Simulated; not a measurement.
# CmSb (rocksalt): how the settings move a single-point run

Aim: see which settings change the result for CmSb (rocksalt), by how much, and at what cost.

Computed with an electronic-structure code (reference: DFT r2SCAN, scalar-relativistic, plane waves, PAW, unless a step's input says otherwise).

3 further runs of the same task are left out: 2 that didn't finish, 1 set aside as unsound or not needed.

### Step 1. The starting structure

The structure is cubic, space group Fm-3m (No. 225). The conventional cell has a = 6.322 Å, b = 6.322 Å, c = 6.322 Å, α = 90.00°, β = 90.00°, γ = 90.00°. Cm (site symmetry m-3m) has 6 Sb at 3.16 Å as nearest neighbours. Sb (site symmetry m-3m) has 6 Cm at 3.16 Å as nearest neighbours.

As a file:

```
CELL_PARAMETERS angstrom
0.00000 3.16082 3.16082
3.16082 0.00000 3.16082
3.16082 3.16082 0.00000
ATOMIC_POSITIONS crystal
Cm 0.50000 0.50000 0.50000
Sb 0.00000 0.00000 0.00000
```

### Step 2. Reference

The input, input.yaml:

```yaml
crystal:
  lattice:
    - [0.0, 3.1608154086, 3.1608154086]
    - [3.1608154086, 0.0, 3.1608154086]
    - [3.1608154086, 3.1608154086, 0.0]
  atoms:
    - { symbol: Cm, position: [0.5, 0.5, 0.5], spin: 7.58 }
    - { symbol: Sb, position: [0.0, 0.0, 0.0] }
basis:
  ecutwfc: 500
  ecutrho_ratio: 4
kpoints:
  mp_grid: { grid: [10, 10, 10] }
hamiltonian:
  xc: r2scan
scf:
  occupations: { method: gaussian, width: 0.05 }
output:
  forces: true
  stress: true
  eigenvalues: true
  populations: true
magnetization:
  spin_polarized: true
```

Started as:

```bash
dft run input.yaml --threads 2 --pin off --max-ram 3072MiB --backend cpu --events-out ev --progress --plain --runs-dir out
```

The main lines of its log:

```text
[...]
Basis set: ecut = 500 eV, 1639 PW (Γ), exchange–correlation on 144×144×144 points (64 copies of the dense FFT grid, shifted against one another)
[...]
Magnetic group: BNS 225.116 (UNI 1618), of the structure as read, at distance tolerance 4.0e-5 Å
k-points: 47 of 1000
[...]
SCF iter   1: F=—  HF=-22700.707576 eV  |F-HF|=—  |Δ(HF+E_count)|=         —  Δρ=2.13e-2 (↑2.13e-2 ↓1.29e-2)  dr2=3.58e-1  dr2_τ=5.29e-3  dr2_m=7.96e-2  M=7.000 μB ∫|m|=7.228 μB  β_m=1.00  ethr=1.04e-3  ⟨swp⟩=1.2  Hψ=13866  notcnv=0
[...]
preconditioner: auto → none  [insulator: Δε(μ)=0.069 eV  Ē_g=6.771 eV  σ=0.050 eV  W_gap=0.58  n_scr=14 (ndim 8)  ℏωp=18.1 eV  f_vac=0.000  D(μ)=0.30/eV (n_scr^D=0)  ε∞_Penn≈8.1]
SCF iter   2: F=—  HF=-22700.890107 eV  |F-HF|=—  |Δ(HF+E_count)|=   1.83e-1  Δρ=8.40e-3 (↑8.40e-3 ↓8.08e-3)  dr2=1.31e-1  dr2_τ=1.59e-3  dr2_m=3.68e-4  M=6.998 μB ∫|m|=7.241 μB  β_m=1.00  ethr=1.04e-3  ⟨swp⟩=2.0  Hψ=4230  notcnv=0  κ⁻¹=1.0e0(r=1)
[...]
SCF iter  15: F=—  HF=-22700.976722 eV  |F-HF|=—  |Δ(HF+E_count)|=   2.24e-7  Δρ=3.11e-6 (↑3.11e-6 ↓2.86e-6)  dr2=1.16e-8  dr2_τ=1.32e-10  dr2_m=1.46e-10  M=7.000 μB ∫|m|=7.253 μB  β_m=1.00  ethr=1.20e-10  ⟨swp⟩=2.0  Hψ=3901  notcnv=0  defer=42  κ⁻¹=2.6e-5(r=8
SCF iter  16: F=-22700.976722 eV  HF=-22700.976722 eV  |F-HF|=4.58e-10  |Δ(HF+E_count)|=   7.00e-8  Δρ=9.12e-7 (↑9.12e-7 ↓8.71e-7)  dr2=1.21e-9  dr2_τ=2.06e-11  dr2_m=2.95e-11  M=7.000 μB ∫|m|=7.253 μB  ethr=3.51e-11  ⟨swp⟩=4.1  Hψ=7974  notcnv=0
[...]
SCF converged after 16 iterations
Magnetization: 6.9996 μB (19.9998 up, 13.0002 down)
[...]
Free energy (F): -22700.976722 eV
[...]
E sigma→0 (E₀):  -22700.976448 eV
[...]
Fermi energy:    11.836585 eV
[...]
  P = ⅓ Tr σ = 0.0680 GPa (0.680 kbar)
[...]
```

Wall time 15 s (2 threads of Intel Xeon 6975P-C (Granite Rapids), shared host); peak memory 0.74 GiB.

### Step 3. Changed: xc_grid 2, mp_grid.grid [15, 15, 15], occupations.method methfessel_paxton, occupations.width 0.025

The input, input.yaml:

```yaml
crystal:
  lattice:
    - [0.0, 3.1608154086, 3.1608154086]
    - [3.1608154086, 0.0, 3.1608154086]
    - [3.1608154086, 3.1608154086, 0.0]
  atoms:
    - { symbol: Cm, position: [0.5, 0.5, 0.5], spin: 7.0 }
    - { symbol: Sb, position: [0.0, 0.0, 0.0] }
basis:
  ecutwfc: 500
  ecutrho_ratio: 4
  xc_grid: 2
kpoints:
  mp_grid: { grid: [15, 15, 15] }
hamiltonian:
  xc: r2scan
scf:
  occupations: { method: methfessel_paxton, width: 0.025 }
output:
  forces: true
  stress: true
magnetization:
  spin_polarized: true
```

Started as:

```bash
dft run input.yaml --threads 2 --pin off --max-ram 3072MiB --backend cpu --events-out ev --progress --plain --runs-dir out
```

What it wrote (excerpt; [...] marks lines left out):

```text
Warning: RAYON_NUM_THREADS=2 ignored (pool sized by the plan → 2); use --threads N
[...]
Pseudopotentials: kind: paw
Pseudopotential: Cm, paw, valence charge 18, recommended cutoff 500 eV (meta_gga), Cm.paw
Pseudopotential: Sb, paw, valence charge 15, recommended cutoff 500 eV (meta_gga), Sb.paw
Functional definition: r2SCAN
[...]
Crystal: 2 atoms, lattice volume = 63.158 Å³
Basis set: ecut = 500 eV, 1639 PW (Γ), exchange–correlation on 72×72×72 points (8 copies of the dense FFT grid, shifted against one another)
Bands: 24, of which v1, the nominal top of the filled ones, is band 17 counted from 1 (16 counted from 0)
Symmetry: 48 space group operations
Space group: Fm-3m (ITA 225), of the structure as read, at distance tolerance 4.0e-5 Å
Magnetic group: BNS 225.116 (UNI 1618), of the structure as read, at distance tolerance 4.0e-5 Å
k-points: 120 of 3375
[...]
Starting moments: Σ|m| = 7 μB on 1 of 2 sites
[...]
SCF iter   1: F=—  HF=-22700.762917 eV  |F-HF|=—  |Δ(HF+E_count)|=         —  Δρ=2.14e-2 (↑2.14e-2 ↓1.17e-2)  dr2=3.72e-1  dr2_τ=6.54e-3  dr2_m=6.97e-2  M=7.000 μB ∫|m|=7.156 μB  β_m=1.00  ethr=1.08e-3  ⟨swp⟩=1.2  Hψ=32212  notcnv=0
[...]
spin=Collinear: Kerker preconditioning applied to the charge; magnetization (m = ρ↑ − ρ↓) channel mixes plain (no charge-response kernel on spin).
[...]
iteration 9: the input's own smearing fills from here on; a Gaussian of 0.025 eV has filled iterations ahead of it
[...]
SCF iter  16: F=-22700.977094 eV  HF=-22700.977094 eV  |F-HF|=2.08e-8  |Δ(HF+E_count)|=   1.79e-7  S|Δr|=    0.00e0  Δρ=2.53e-6 (↑2.53e-6 ↓2.46e-6)  dr2=1.33e-8  dr2_τ=4.18e-11  dr2_m=1.92e-10  M=7.000 μB ∫|m|=7.254 μB  ethr=1.26e-10  ⟨swp⟩=4.0  Hψ=16156  notcnv=0
[...]
this state was not tested for a lower state beside it, because cold or Methfessel-Paxton smearing, or corrected tetrahedra, fill the levels in a way that the test cannot read (fill_not_monotonic; see scf.lower_state_search)
SCF converged after 16 iterations
Magnetization: 7.0000 μB (20.0000 up, 13.0000 down)
Absolute magnetization: 7.2561 μB (∫|ρ↑−ρ↓|, with the PAW one-centre terms)
Spin contamination: 0.0466 ħ² per cell (⟨S²⟩ above its minimum at these occupations)
Per-site moments (μB) at R_I (Å): [(6.8895156737076215, 1.3038363560475001), (-0.11475051309771911, 1.3038363560475001)]
Free energy (F): -22700.977094 eV
[...]
E sigma→0 (E₀):  -22700.977087 eV
Entropy (-TS):   -0.000030 eV (-0.015 meV/atom)
Fermi energy:    11.786678 eV
[...]
--- Forces (eV/Å), atoms counted from 1 ---
  atom   1  Cm     0.00000000    -0.00000000     0.00000000
  atom   2  Sb    -0.00000000     0.00000000     0.00000000
[...]
--- Stress (GPa, compression-positive) ---
        0.062828      -0.000000       0.000000
       -0.000000       0.062828      -0.000000
        0.000000       0.000000       0.062828
  P = ⅓ Tr σ = 0.0628 GPa (0.628 kbar)
```

Caution: an open 5f shell can settle in several states, and this one may not be the lowest; without spin-orbit coupling the 5f moments are spin alone, and levels and order of states can change in kind.

Run time: 24 s. Hardware: 2 threads of Intel Xeon 6975P-C (Granite Rapids), shared host; peak memory 0.73 GiB.

Changing the numerical grids, k-point mesh and smearing hardly moves the energy: -0.3 meV/atom.

### Step 4. Changing settings: hubbard.sites [{species: Cm, l: f, u_eff: 8.0}], hubbard.double_counting fll

input.yaml, as its differences from that of step 2:

```diff
@@ -6,3 +6,3 @@
   atoms:
-    - { symbol: Cm, position: [0.5, 0.5, 0.5], spin: 7.58 }
+    - { symbol: Cm, position: [0.5, 0.5, 0.5], spin: 7.0 }
     - { symbol: Sb, position: [0.0, 0.0, 0.0] }
@@ -15,2 +15,3 @@
   xc: r2scan
+  hubbard: { sites: [{ species: Cm, l: f, u_eff: 8.0 }], double_counting: fll }
 scf:
@@ -20,4 +21,6 @@
   stress: true
-  eigenvalues: true
-  populations: true
+  write_density: true
+  write_potential: true
+  elf: true
+  volumetric_format: npy
 magnetization:
```

Started as:

```bash
dft run input.yaml --threads 2 --pin off --max-ram 3072MiB --backend cpu --events-out ev --progress --plain --runs-dir out
```

What it wrote:

```text
Warning: RAYON_NUM_THREADS=2 ignored (pool sized by the plan → 2); use --threads N
Cm: projections on atomic orbitals take those of the free atom [Xe 4f14 5d10] 5f7 6s2 6p6 6d1 7s2, of charge +0.00 (hamiltonian.pseudopotentials.projection_atoms); the dataset's partial waves leave at most 1.5e-4 of an orbital's norm unspanned inside its sphere
Sb: projections on atomic orbitals take those of the free atom [Kr] 4d10 5s2 5p3, of charge +0.00 (hamiltonian.pseudopotentials.projection_atoms); the dataset's partial waves leave at most 3.6e-6 of an orbital's norm unspanned inside its sphere
Engine: dft, x86_64-unknown-linux-gnu
[... 4 set-up lines as earlier in the session ...]
  parameter k0 = 0.174
  parameter k1 = 0.065
  parameter a1 = 4.9479
  exchange = r2scan_x(k0 = k0, k1 = k1, a1 = a1)
  correlation = r2scan_c
Crystal: 2 atoms, lattice volume = 63.158 Å³
Basis set: ecut = 500 eV, 1639 PW (Γ), exchange–correlation on 144×144×144 points (64 copies of the dense FFT grid, shifted against one another)
Bands: 24, of which v1, the nominal top of the filled ones, is band 17 counted from 1 (16 counted from 0)
[... 2 set-up lines as earlier in the session ...]
Magnetic group: BNS 225.116 (UNI 1618), of the structure as read, at distance tolerance 4.0e-5 Å
k-points: 47 of 1000
Non-local potential: Cm, projectors of the file, l = 0: 3, l = 1: 2, l = 2: 2, l = 3: 3
Non-local potential: Sb, projectors of the file, l = 0: 2, l = 1: 2, l = 2: 2, l = 3: 2
PAW form: soft (Blöchl's): semilocal exchange-correlation on the pseudo side does not see the compensation charge
PAW frozen core: Cm, regenerated for the run's functional (the file was generated under x = pbe(κ = 0.804, μ = 0.2195149727645171), c = pbe(β = 0.06672455060314922))
PAW frozen core: Sb, regenerated for the run's functional (the file was generated under x = pbe(κ = 0.804, μ = 0.2195149727645171), c = pbe(β = 0.06672455060314922))
PAW one-centre angular grid: Cm, 2702 points (default); XC on 160 Gauss nodes
PAW one-centre angular grid: Sb, 590 points (default); XC on 160 Gauss nodes
Initial density: superposition of atomic densities (chi_scale 0.1, normalization cell, long waves kept (reshape's long-wave potential 0.00 eV rms))
Starting moments: Σ|m| = 7 μB on 1 of 2 sites
Initial wavefunctions: pseudopotential atomic-orbital guess
Functional: x = r2scan, c = r2scan; τ floored in thin density (d = 2e-4 eV/Å³)
iter 1 solved again at ethr=8.54e-4 eV; its pass at ethr=3.10e-3 eV (dr2=2.82e-1 eV) is discarded
SCF iter   1: F=—  HF=-22700.369760 eV  |F-HF|=—  |Δ(HF+E_count)|=         —  Δρ=2.19e-2 (↑2.19e-2 ↓1.64e-2)  dr2=2.83e-1  dr2_τ=7.35e-3  dr2_m=1.34e-1  M=7.030 μB ∫|m|=7.263 μB  β_m=1.00  ethr=8.54e-4  ⟨swp⟩=1.6  Hψ=12806  notcnv=0
Mixer restart at iter 1: flushing history
preconditioner: auto → none  [insulator: Δε(μ)=0.063 eV  Ē_g=9.978 eV  σ=0.050 eV  W_gap=0.54  n_scr=14 (ndim 8)  ℏωp=18.1 eV  f_vac=0.000  D(μ)=0.54/eV (n_scr^D=0)  ε∞_Penn≈4.3]
SCF iter   2: F=—  HF=-22700.543557 eV  |F-HF|=—  |Δ(HF+E_count)|=   1.74e-1  Δρ=8.44e-3 (↑8.26e-3 ↓8.44e-3)  dr2=1.33e-1  dr2_τ=1.24e-3  dr2_m=5.80e-4  M=7.005 μB ∫|m|=7.323 μB  β_m=1.00  ethr=8.54e-4  ⟨swp⟩=2.5  Hψ=4489  notcnv=0  defer=1  κ⁻¹=1.0e0(r=1)
preconditioner: auto → Kerker (q_TF=auto, 2.449 Å⁻¹)  [metal: Δε(μ)=0.012 eV  Ē_g=10.019 eV  σ=0.050 eV  W_gap=0.14  n_scr=14 (ndim 8)  ℏωp=18.1 eV  f_vac=0.000  D(μ)=0.52/eV (n_scr^D=0)]
spin=Collinear: Kerker preconditioning applied to the charge; magnetization (m = ρ↑ − ρ↓) channel mixes plain (no charge-response kernel on spin).
SCF iter   3: F=—  HF=-22700.616247 eV  |F-HF|=—  |Δ(HF+E_count)|=   7.27e-2  Δρ=5.89e-3 (↑5.72e-3 ↓5.89e-3)  dr2=6.76e-2  dr2_τ=5.95e-4  dr2_m=3.82e-4  M=7.005 μB ∫|m|=7.354 μB  β_m=1.00  ethr=4.02e-4  ⟨swp⟩=2.1  Hψ=3280  notcnv=0  defer=9  κ⁻¹=5.4e-2(r=2)
SCF iter   4: F=—  HF=-22700.673791 eV  |F-HF|=—  |Δ(HF+E_count)|=         —  Δρ=1.91e-3 (↑1.91e-3 ↓1.90e-3)  dr2=1.01e-2  dr2_τ=4.68e-5  dr2_m=6.55e-5  M=7.006 μB ∫|m|=7.376 μB  β_m=1.00  ethr=2.05e-4  ⟨swp⟩=2.4  Hψ=4391  notcnv=0  defer=15
Mixer restart at iter 4: flushing history
SCF iter   5: F=—  HF=-22700.674113 eV  |F-HF|=—  |Δ(HF+E_count)|=   3.22e-4  Δρ=1.46e-3 (↑1.31e-3 ↓1.46e-3)  dr2=5.55e-3  dr2_τ=2.19e-5  dr2_m=3.05e-5  M=7.006 μB ∫|m|=7.367 μB  β_m=1.00  ethr=3.05e-5  ⟨swp⟩=2.0  Hψ=3376  notcnv=0  defer=23  κ⁻¹=1.0e0(r=1)
SCF iter   6: F=—  HF=-22700.674821 eV  |F-HF|=—  |Δ(HF+E_count)|=   7.08e-4  Δρ=5.35e-4 (↑4.40e-4 ↓5.35e-4)  dr2=5.84e-4  dr2_τ=3.95e-6  dr2_m=9.86e-6  M=7.007 μB ∫|m|=7.355 μB  β_m=1.00  ethr=1.68e-5  ⟨swp⟩=2.0  Hψ=4117  notcnv=0  defer=27  κ⁻¹=1.2e-2(r=2)
SCF iter   7: F=—  HF=-22700.674998 eV  |F-HF|=—  |Δ(HF+E_count)|=   1.77e-4  Δρ=3.12e-4 (↑2.28e-4 ↓3.12e-4)  dr2=1.66e-4  dr2_τ=1.55e-6  dr2_m=4.15e-6  M=7.007 μB ∫|m|=7.359 μB  β_m=1.00  ethr=1.77e-6  ⟨swp⟩=2.2  Hψ=3687  notcnv=0  defer=29  κ⁻¹=5.6e-3(r=3)
SCF iter   8: F=—  HF=-22700.675115 eV  |F-HF|=—  |Δ(HF+E_count)|=   1.17e-4  Δρ=9.06e-5 (↑9.06e-5 ↓6.76e-5)  dr2=1.07e-5  dr2_τ=1.58e-7  dr2_m=8.58e-7  M=7.007 μB ∫|m|=7.362 μB  β_m=1.00  ethr=5.03e-7  ⟨swp⟩=2.0  Hψ=3998  notcnv=0  defer=30  κ⁻¹=1.0e-3(r=4)
SCF iter   9: F=—  HF=-22700.675118 eV  |F-HF|=—  |Δ(HF+E_count)|=   2.91e-6  Δρ=5.46e-5 (↑5.46e-5 ↓4.03e-5)  dr2=5.48e-6  dr2_τ=2.81e-8  dr2_m=2.56e-7  M=7.007 μB ∫|m|=7.361 μB  β_m=1.00  ethr=3.24e-8  ⟨swp⟩=2.0  Hψ=3231  notcnv=0  defer=30  κ⁻¹=2.0e-4(r=5)
SCF iter  10: F=—  HF=-22700.675116 eV  |F-HF|=—  |Δ(HF+E_count)|=   2.69e-6  Δρ=2.29e-5 (↑2.10e-5 ↓2.29e-5)  dr2=1.91e-6  dr2_τ=6.56e-9  dr2_m=2.50e-8  M=7.007 μB ∫|m|=7.360 μB  β_m=1.00  ethr=1.66e-8  ⟨swp⟩=2.0  Hψ=3239  notcnv=0  defer=30  κ⁻¹=3.1e-5(r=6)
SCF iter  11: F=—  HF=-22700.675117 eV  |F-HF|=—  |Δ(HF+E_count)|=   9.54e-7  Δρ=2.43e-5 (↑2.43e-5 ↓1.64e-5)  dr2=5.85e-7  dr2_τ=2.66e-9  dr2_m=3.49e-8  M=7.007 μB ∫|m|=7.360 μB  β_m=1.00  ethr=5.79e-9  ⟨swp⟩=2.2  Hψ=3402  notcnv=0  defer=30  κ⁻¹=1.2e-5(r=7)
SCF iter  12: F=—  HF=-22700.675117 eV  |F-HF|=—  |Δ(HF+E_count)|=   8.60e-7  Δρ=1.37e-5 (↑1.37e-5 ↓8.85e-6)  dr2=1.74e-7  dr2_τ=1.64e-9  dr2_m=9.05e-9  M=7.007 μB ∫|m|=7.360 μB  β_m=1.00  ethr=1.77e-9  ⟨swp⟩=2.0  Hψ=3756  notcnv=0  defer=30  κ⁻¹=1.5e-6(r=8)
SCF iter  13: F=—  HF=-22700.675117 eV  |F-HF|=—  |Δ(HF+E_count)|=   4.29e-7  Δρ=4.16e-6 (↑4.16e-6 ↓3.61e-6)  dr2=2.41e-8  dr2_τ=3.13e-10  dr2_m=1.65e-9  M=7.007 μB ∫|m|=7.360 μB  β_m=1.00  ethr=5.26e-10  ⟨swp⟩=2.0  Hψ=3457  notcnv=0  defer=30  κ⁻¹=6.7e-7(r=8)
SCF iter  14: F=-22700.675117 eV  HF=-22700.675117 eV  |F-HF|=2.43e-8  |Δ(HF+E_count)|=   3.53e-8  Δρ=1.99e-6 (↑1.50e-6 ↓1.99e-6)  dr2=3.29e-9  dr2_τ=1.03e-10  dr2_m=4.28e-10  M=7.007 μB ∫|m|=7.360 μB  ethr=7.30e-11  ⟨swp⟩=6.4  Hψ=12445  notcnv=0
SCF 1 converged in 14 iterations: F = -22700.675117 eV  dr2 = 3.29e-9
the search or the solves at the SCF's close seem to have found levels that the self-consistency loop had missed (the run counts 1). By its estimate they hold under 1e-12 electrons; where the run keeps them, the occupations were computed again with them
this state was not tested for a lower state beside it, because the mixer in use, unlike msr1, does not test its closes by its own steps (another_mixer; see scf.mixing.algorithm and scf.lower_state_search)
SCF converged after 14 iterations
Magnetization: 7.0072 μB (20.0036 up, 12.9964 down)
Absolute magnetization: 7.3621 μB (∫|ρ↑−ρ↓|, with the PAW one-centre terms)
Spin contamination: 0.0500 ħ² per cell (⟨S²⟩ above its minimum at these occupations)
Per-site moments (μB) at R_I (Å): [(6.985800440734175, 1.3038363560475001), (-0.15096366716117496, 1.3038363560475001)]
Free energy (F): -22700.675117 eV
Harris-Foulkes:  -22700.675117 eV  (|F-HF|=2.43e-8)
Internal energy: -22700.674494 eV  (E = F + TS)
E sigma→0 (E₀):  -22700.674805 eV
Entropy (-TS):   -0.000623 eV (-0.312 meV/atom)
Fermi energy:    11.790493 eV
--- Per-component energies (eV) ---
  E_band       = -219.126197
  E_kinetic    = 561.479148
  E_local      = -3494.282762  (includes V_loc(G=0)·N_el)
  E_nonlocal   = 1145.190397
  E_hartree    = 1440.302253
  E_xc         = -292.763662
  E_vxc        = -310.927633  (∫ρ·V_xc dr)
  E_hubbard    = 0.147508  (on-site DFT+U / exact-exchange correction)
  E_vhub       = -27.793064  (the Hubbard potential's part of the band-sum identity)
  E_paw        = -18525.099165  (= ΣΔE_a)
  E_vpaw       = -992.480060  (= ΣTr[D̂ρ^β])
  E_aug_tail   = -0.000001  (compensation charges beyond the density's cutoff)
  E_vtau       = 19.082906  (kinetic-family band-sum trace: ∫τ·v_τ [+ j·A + Jᵃ·Aᵃ] dr)
  E_ewald      = -3536.962916
  E_core_change = 1.314705  (= ΣΔE_core)
  E_smearing   = -0.000623  (= −TS)
  E_closure    = 0.000000  (closes the sum)
  Σ components = -22700.675117   (vs F -22700.675117, Δ=0.00e0)
--- Forces (eV/Å), atoms counted from 1 ---
  atom   1  Cm     0.00000000     0.00000000     0.00000000
  atom   2  Sb    -0.00000000     0.00000000    -0.00000000
  max |Σ_I F_I| component: 5.75e-29 eV/Å
--- Stress (GPa, compression-positive) ---
        1.250526      -0.000000       0.000000
       -0.000000       1.250526       0.000000
        0.000000      -0.000000       1.250526
  P = ⅓ Tr σ = 1.2505 GPa (12.505 kbar)
--- Band table (eV; the first three rows and the last of 94) ---
  k-point 0 ↑: bands = ["-42.2949", "-16.8621", "-16.8621", "-16.8249", "-16.8249", "-16.8249", "-11.4467", "-11.4467", "-11.4467", "1.5017", "3.5767", "3.5767", "3.5767", "3.6263", "3.7280", "3.7280", "3.7280", "12.7017", "12.7017", "12.7017", "12.7126", "12.7126", "12.7126", "13.3675"]
  k-point 1 ↑: bands = ["-42.2947", "-16.8630", "-16.8630", "-16.8249", "-16.8247", "-16.8247", "-11.4608", "-11.4457", "-11.4457", "1.6156", "3.5863", "3.5863", "3.5870", "3.6328", "3.7202", "3.7202", "3.7285", "11.4500", "11.7825", "11.7825", "12.9251", "12.9251", "13.2330", "14.3909"]
  k-point 2 ↑: bands = ["-42.2943", "-16.8655", "-16.8655", "-16.8249", "-16.8242", "-16.8242", "-11.4977", "-11.4432", "-11.4432", "1.9261", "3.6116", "3.6116", "3.6289", "3.6540", "3.7003", "3.7003", "3.7297", "9.9847", "10.8579", "10.8579", "13.3203", "13.3203", "13.4473", "15.8388"]
  k-point 46 ↓: bands = ["-37.6588", "-16.8915", "-16.8878", "-16.8538", "-16.8517", "-16.8494", "-8.5101", "-8.4769", "-8.4384", "2.8363", "9.4409", "9.6128", "9.9481", "14.0914", "15.3433", "15.5177", "16.8181", "16.9126", "16.9379", "17.1198", "17.1349", "17.3606", "17.3738", "17.4679"]
Occupation matrices written to <dir>
```

Caution: an open 5f shell can settle in several states, and this one may not be the lowest; without spin-orbit coupling the 5f moments are spin alone, and levels and order of states can change in kind.

Run time: 16 s. Hardware: 2 threads of Intel Xeon 6975P-C (Granite Rapids), shared host; peak memory 0.82 GiB.

Changing the Hubbard U moves the energy by +150.8 meV/atom, and the pressure goes from 0.1 to 1.3 GPa and the absolute moment goes from 7.26 to 7.36 μB. The U term adds an energy of its own, so the shift says nothing about which run is better. U shifts the shell's levels, filled ones down and empty ones up and enlarges the moments.

### Step 5. Changed: occupations.method methfessel_paxton, occupations.width 0.005

The input, input.yaml:

```yaml
crystal:
  lattice:
    - [0.0, 3.1608154086, 3.1608154086]
    - [3.1608154086, 0.0, 3.1608154086]
    - [3.1608154086, 3.1608154086, 0.0]
  atoms:
    - { symbol: Cm, position: [0.5, 0.5, 0.5], spin: 7.0 }
    - { symbol: Sb, position: [0.0, 0.0, 0.0] }
basis:
  ecutwfc: 500
  ecutrho_ratio: 4
kpoints:
  mp_grid: { grid: [10, 10, 10] }
hamiltonian:
  xc: r2scan
scf:
  occupations: { method: methfessel_paxton, width: 0.005 }
output:
  forces: true
  stress: true
magnetization:
  spin_polarized: true
```

Started as:

```bash
dft run input.yaml --threads 2 --pin off --max-ram 3072MiB --backend cpu --events-out ev --progress --plain --runs-dir out
```

What it wrote (excerpt; [...] marks lines left out):

```text
Warning: RAYON_NUM_THREADS=2 ignored (pool sized by the plan → 2); use --threads N
[...]
[... 4 set-up lines as earlier in the session ...]
[...]
Crystal: 2 atoms, lattice volume = 63.158 Å³
Basis set: ecut = 500 eV, 1639 PW (Γ), exchange–correlation on 144×144×144 points (64 copies of the dense FFT grid, shifted against one another)
Bands: 24, of which v1, the nominal top of the filled ones, is band 17 counted from 1 (16 counted from 0)
[... 2 set-up lines as earlier in the session ...]
Magnetic group: BNS 225.116 (UNI 1618), of the structure as read, at distance tolerance 4.0e-5 Å
k-points: 47 of 1000
[...]
Starting moments: Σ|m| = 7 μB on 1 of 2 sites
[...]
this state was not tested for a lower state beside it, because cold or Methfessel-Paxton smearing, or corrected tetrahedra, fill the levels in a way that the test cannot read (fill_not_monotonic; see scf.lower_state_search)
SCF converged after 11 iterations
Magnetization: 7.0000 μB (20.0000 up, 13.0000 down)
Absolute magnetization: 7.2588 μB (∫|ρ↑−ρ↓|, with the PAW one-centre terms)
Spin contamination: 0.0491 ħ² per cell (⟨S²⟩ above its minimum at these occupations)
Per-site moments (μB) at R_I (Å): [(6.88929712663021, 1.3038363560475001), (-0.11609979887774953, 1.3038363560475001)]
Free energy (F): -22700.976273 eV
[...]
E sigma→0 (E₀):  -22700.976269 eV
Entropy (-TS):   -0.000015 eV (-0.007 meV/atom)
Fermi energy:    11.840256 eV
[...]
--- Forces (eV/Å), atoms counted from 1 ---
  atom   1  Cm     0.00000000    -0.00000000     0.00000000
  atom   2  Sb    -0.00000000     0.00000000    -0.00000000
[...]
--- Stress (GPa, compression-positive) ---
        0.056321       0.000000       0.000000
        0.000000       0.056321       0.000000
       -0.000000      -0.000000       0.056321
  P = ⅓ Tr σ = 0.0563 GPa (0.563 kbar)
```

Caution: an open 5f shell can settle in several states, and this one may not be the lowest; without spin-orbit coupling the 5f moments are spin alone, and levels and order of states can change in kind.

It took 11 s on 2 threads of Intel Xeon 6975P-C (Granite Rapids), shared host; peak memory 0.73 GiB.

Changing the smearing leaves the energy as it was (+0.1 meV/atom).

[end of part 1 of 2]
